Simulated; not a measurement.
# Tl3Ge: the cost of one run

Program: an electronic-structure code. Level of theory: DFT PBE, scalar-relativistic, plane waves, PAW. These are calculated values, not measurements.

**1. Starting point**

The structure is cubic, space group Pm-3m (No. 221). Conventional cell: a = 4.819 Å, b = 4.819 Å, c = 4.819 Å, α = 90.00°, β = 90.00°, γ = 90.00°. Tl (site symmetry 4/mmm) is surrounded by 8 Tl at 3.41 Å and 4 Ge at 3.41 Å. Ge (site symmetry m-3m) is surrounded by 12 Tl at 3.41 Å.

Structure file:

```cif
data_structure
_symmetry_space_group_name_H-M 'P 1'
_symmetry_Int_Tables_number 1
_cell_length_a 4.8185
_cell_length_b 4.8185
_cell_length_c 4.8185
_cell_angle_alpha 90.000
_cell_angle_beta 90.000
_cell_angle_gamma 90.000
_cell_volume 111.88
loop_
_atom_site_label
_atom_site_type_symbol
_atom_site_fract_x
_atom_site_fract_y
_atom_site_fract_z
_atom_site_occupancy
Tl1 Tl 0.00000 0.50000 0.50000 1
Tl2 Tl 0.50000 0.00000 0.50000 1
Tl3 Tl 0.50000 0.50000 0.00000 1
Ge1 Ge 0.00000 0.00000 0.00000 1
```

The structure comes from the Materials Project (structure only).

**2. A change within the space group**

Against the listed cell: strain xx, yy, zz, yz, xz, xy = -0.6, -0.6, -0.6, +0.0, +0.0, +0.0 %.

Contents of input.yaml:

```yaml
crystal:
  lattice:
    - [4.7912501598, 0.0, 0.0]
    - [0.0, 4.7912501598, 0.0]
    - [0.0, 0.0, 4.7912501598]
  atoms:
    - { symbol: Tl, position: [0.0, 0.5, 0.5] }
    - { symbol: Tl, position: [0.5, 0.0, 0.5] }
    - { symbol: Tl, position: [0.5, 0.5, 0.0] }
    - { symbol: Ge, position: [0.0, 0.0, 0.0] }
basis:
  ecutwfc: 420
kpoints:
  mp_grid: { grid: [10, 10, 10] }
hamiltonian:
  xc: pbe
scf:
  occupations: { method: gaussian, width: 0.1 }
output:
  forces: true
  stress: true
  eigenvalues: true
```

Run with:

```sh
$ dft run input.yaml --threads 1 --pin off --max-ram 1331MiB --backend cpu --events-out ev --progress --plain --runs-dir out
```

Q: Estimate wall time and peak memory on 1 thread of an x86-64 CPU, shared host.

About 21 s, with a peak of 0.47 GiB.
